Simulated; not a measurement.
# CH2BFN (charge -1): molecular dynamics, part 2 of 2

The plan is to follow the molecule's vibrations and see whether its bonds hold. The start is relaxed first. Runs: 100 steps of 4 fs under a Langevin thermostat at 1000 K; 100 steps of 3 fs at constant energy, with velocities drawn for 500 K; 100 steps of 0.25 fs at constant energy, with velocities drawn for 1000 K. SMILES of the start: [CH-]=NBF.

RKS LDA/def2-SVP. The steps go on from the part before.

### Step 11. The log goes on: dynamics from the last frame of an earlier run

The log, continued, shortened:

```text
md step    50: t =    12.50 fs  T =   651.0 K  F+E_penalty+E_count = -5901.62315803 eV  E_kin = 0.336568 eV  conserved = -5901.28659030 eV  (31 SCF iters)
[...]
md step    62: t =    15.50 fs  T =   993.6 K  F+E_penalty+E_count = -5901.80085470 eV  E_kin = 0.513744 eV  conserved = -5901.28711099 eV  (31 SCF iters)
[...]
md step    74: t =    18.50 fs  T =   573.6 K  F+E_penalty+E_count = -5901.58330169 eV  E_kin = 0.296585 eV  conserved = -5901.28671687 eV  (32 SCF iters)
[...]
md step    86: t =    21.50 fs  T =   402.5 K  F+E_penalty+E_count = -5901.49478096 eV  E_kin = 0.208118 eV  conserved = -5901.28666288 eV  (32 SCF iters)
[...]
md step    98: t =    24.50 fs  T =   695.1 K  F+E_penalty+E_count = -5901.64638909 eV  E_kin = 0.359389 eV  conserved = -5901.28700021 eV  (32 SCF iters)
[...]
md step    99: t =    24.75 fs  T =   696.6 K  F+E_penalty+E_count = -5901.64714480 eV  E_kin = 0.360156 eV  conserved = -5901.28698899 eV  (32 SCF iters)
[...]
md step   100: t =    25.00 fs  T =   693.1 K  F+E_penalty+E_count = -5901.64534685 eV  E_kin = 0.358379 eV  conserved = -5901.28696745 eV  (28 SCF iters)
Total energy: -5901.64537596 eV, -216.8814672876 hartree
Atom 0 at     0.194124     1.348852    -1.034587 Å, force     0.754143    -0.276288     0.064656 eV/Å
Atom 1 at     0.223853     0.231758    -0.418547 Å, force    -1.108151     0.854365    -0.411109 eV/Å
Atom 2 at     0.126125    -0.689191     0.593904 Å, force     0.235201     1.491877    -1.012871 eV/Å
Atom 3 at     0.223035    -2.022266     0.473886 Å, force     0.043072    -1.179541    -0.129596 eV/Å
Atom 4 at    -0.869346     1.794241    -1.260725 Å, force     0.107401    -0.738821     0.092128 eV/Å
Atom 5 at    -0.019485    -0.127573     1.633220 Å, force    -0.031666    -0.151593     1.396793 eV/Å
Dipole moment:    -0.211040    -0.628910     0.217217 e Å
```

It took 86 s on 1 thread of an Arm CPU, shared host; peak memory 0.23 GiB.

### Step 12. The trajectory

The trajectory, every 8 steps (energies from step 0):

| time (fs) | T (K) | potential energy change (meV/atom) | total energy change (meV/atom) |
| --- | --- | --- | --- |
| 0.0 | 1000 | 0.0 | 0.00 |
| 2.0 | 980 | 1.7 | -0.01 |
| 4.0 | 799 | 17.4 | 0.02 |
| 6.0 | 734 | 23.0 | 0.02 |
| 8.0 | 801 | 17.1 | 0.00 |
| 10.0 | 761 | 20.6 | -0.01 |
| 12.0 | 636 | 31.4 | 0.04 |
| 14.0 | 842 | 13.6 | 0.00 |
| 16.0 | 983 | 1.5 | -0.04 |
| 18.0 | 673 | 28.2 | 0.01 |
| 20.0 | 374 | 54.0 | 0.05 |
| 22.0 | 455 | 47.0 | 0.02 |
| 24.0 | 676 | 27.9 | -0.02 |
| 25.0 | 693 | 26.4 | -0.02 |

time (fs), T (K) and a bar:
```
      0.0       1000 #############################
      1.0       1020 ##############################
      2.2        961 ###########################
      3.2        867 #######################
      4.2        780 ###################
      5.5        731 #################
      6.5        746 ##################
      7.5        784 ###################
      8.8        810 ####################
      9.8        777 ###################
     10.8        700 ###############
     12.0        636 #############
     13.0        696 ###############
     14.2        881 ########################
     15.2        986 ############################
     16.2        964 ###########################
     17.5        773 ###################
     18.5        574 ##########
     19.5        418 ###
     20.8        359 
     21.8        427 ###
     22.8        550 #########
     24.0        676 ##############
     25.0        693 ###############
```

### Step 13. Frames from the trajectory

Positions (Å) and forces (eV/Å):

```xyz
6
time_fs=3.0 T=892 dE=0.0560
C     0.284    1.283   -1.130   -0.821   -3.107    2.051
N     0.102    0.252   -0.293    0.918    3.608   -2.109
B     0.134   -0.644    0.700    0.159   -0.756    0.876
F     0.239   -1.989    0.379    0.008   -0.084    0.339
H    -0.786    1.428   -1.517   -0.124    0.517   -0.292
H     0.128   -0.362    1.955   -0.140   -0.179   -0.863
6
time_fs=6.2 T=739 dE=0.1351
C     0.279    1.288   -1.105   -1.137   -1.907    0.871
N     0.119    0.244   -0.340    1.000    1.875    0.157
B     0.123   -0.629    0.691    0.355   -1.159    0.931
F     0.239   -1.992    0.392   -0.116    0.206    0.254
H    -0.833    1.418   -1.389    0.046    0.839   -0.614
H     0.123   -0.425    2.009   -0.149    0.147   -1.599
6
time_fs=9.5 T=791 dE=0.1082
C     0.265    1.278   -1.072   -1.112    1.123   -1.278
N     0.143    0.249   -0.385    0.474   -1.661    3.284
B     0.116   -0.624    0.689    0.465   -0.976   -1.295
F     0.237   -1.993    0.407   -0.164    0.158    0.013
H    -0.873    1.489   -1.320    0.458    0.668   -0.531
H     0.105   -0.472    1.918   -0.120    0.688   -0.193
6
time_fs=12.5 T=651 dE=0.1807
C     0.243    1.277   -1.051   -0.515    2.932   -2.250
N     0.169    0.244   -0.406   -0.230   -2.949    3.978
B     0.113   -0.628    0.676    0.510   -0.980   -3.081
F     0.235   -1.993    0.421   -0.135   -0.120   -0.144
H    -0.873    1.612   -1.303    0.485    0.096   -0.240
H     0.076   -0.456    1.821   -0.114    1.022    1.736
6
time_fs=15.5 T=994 dE=0.0030
C     0.218    1.294   -1.044    0.517    1.332   -1.057
N     0.193    0.223   -0.405   -0.844    0.017    1.241
B     0.114   -0.639    0.643    0.323   -0.712   -0.167
F     0.233   -1.994    0.434   -0.080   -0.504   -0.107
H    -0.834    1.743   -1.307    0.067   -0.519    0.056
H     0.039   -0.360    1.840    0.017    0.387    0.034
6
time_fs=18.8 T=528 dE=0.2443
C     0.196    1.322   -1.045    1.810   -1.195    0.540
N     0.213    0.202   -0.396   -1.332    3.743   -2.063
B     0.118   -0.658    0.606    0.007   -0.204    2.715
F     0.229   -1.998    0.448   -0.024   -1.003   -0.016
H    -0.789    1.836   -1.306   -0.658   -0.771    0.162
H     0.001   -0.222    1.866    0.196   -0.570   -1.338
6
time_fs=22.0 T=455 dE=0.2820
C     0.188    1.342   -1.043    1.881   -1.685    0.861
N     0.223    0.205   -0.401   -1.441    3.802   -2.384
B     0.122   -0.678    0.591   -0.054    0.977    2.111
F     0.226   -2.007    0.462    0.027   -1.376   -0.041
H    -0.804    1.853   -1.290   -0.617   -0.848    0.170
H    -0.018   -0.136    1.774    0.204   -0.870   -0.717
6
time_fs=25.0 T=693 dE=0.1586
C     0.194    1.349   -1.035    0.754   -0.276    0.065
N     0.224    0.232   -0.418   -1.108    0.854   -0.411
B     0.126   -0.689    0.594    0.235    1.492   -1.013
F     0.223   -2.022    0.474    0.043   -1.179   -0.130
H    -0.869    1.794   -1.261    0.107   -0.739    0.092
H    -0.019   -0.128    1.633   -0.032   -0.152    1.397
```

Reading of run 3. The temperature starts at 1000 K and averages 665 K in the second half, where it ranges from 357 to 994 K. The total energy strays from its start by at most 0.05 meV/atom, under 0.1 % of the mean kinetic energy, so a step of 0.25 fs is short enough over this time. The bonds all hold.

### Step 14. Results

The summary covers parts 1 to 2.

| quantity | value |
| --- | --- |
| relaxation of the start | 7 moves, 0.059 eV lower |
| run 1: length | 100 steps of 4 fs |
| run 1: temperature, first and last step | 833 and 308108 K |
| run 1: temperature, second half | mean 996078 K, from 308108 to 2285163 K |
| run 1: potential energy, second half | +5424 meV/atom from this run's first step |
| run 1: bonds formed or broken | 5 |
| run 2: length | 100 steps of 3 fs |
| run 2: temperature, first and last step | 500 and 258 K |
| run 2: temperature, second half | mean 267 K, from 105 to 464 K |
| run 2: potential energy, second half | +31 meV/atom from this run's first step |
| run 2: largest change of the total energy | 23.24 meV/atom |
| run 2: bonds formed or broken | 0 |
| run 3: length | 100 steps of 0.25 fs |
| run 3: temperature, first and last step | 1000 and 693 K |
| run 3: temperature, second half | mean 665 K, from 357 to 994 K |
| run 3: potential energy, second half | +29 meV/atom from this run's first step |
| run 3: largest change of the total energy | 0.05 meV/atom |
| run 3: bonds formed or broken | 0 |

What this shows: Mean temperatures of the second halves: none that means anything (unstable run), 267 K, 665 K. Bonds changed in run 1 (an artefact of the unstable or too long step). 25 fs on 6 atoms is far too short and small for converged averages. The nuclei move classically, without zero-point motion, which matters most for hydrogen.
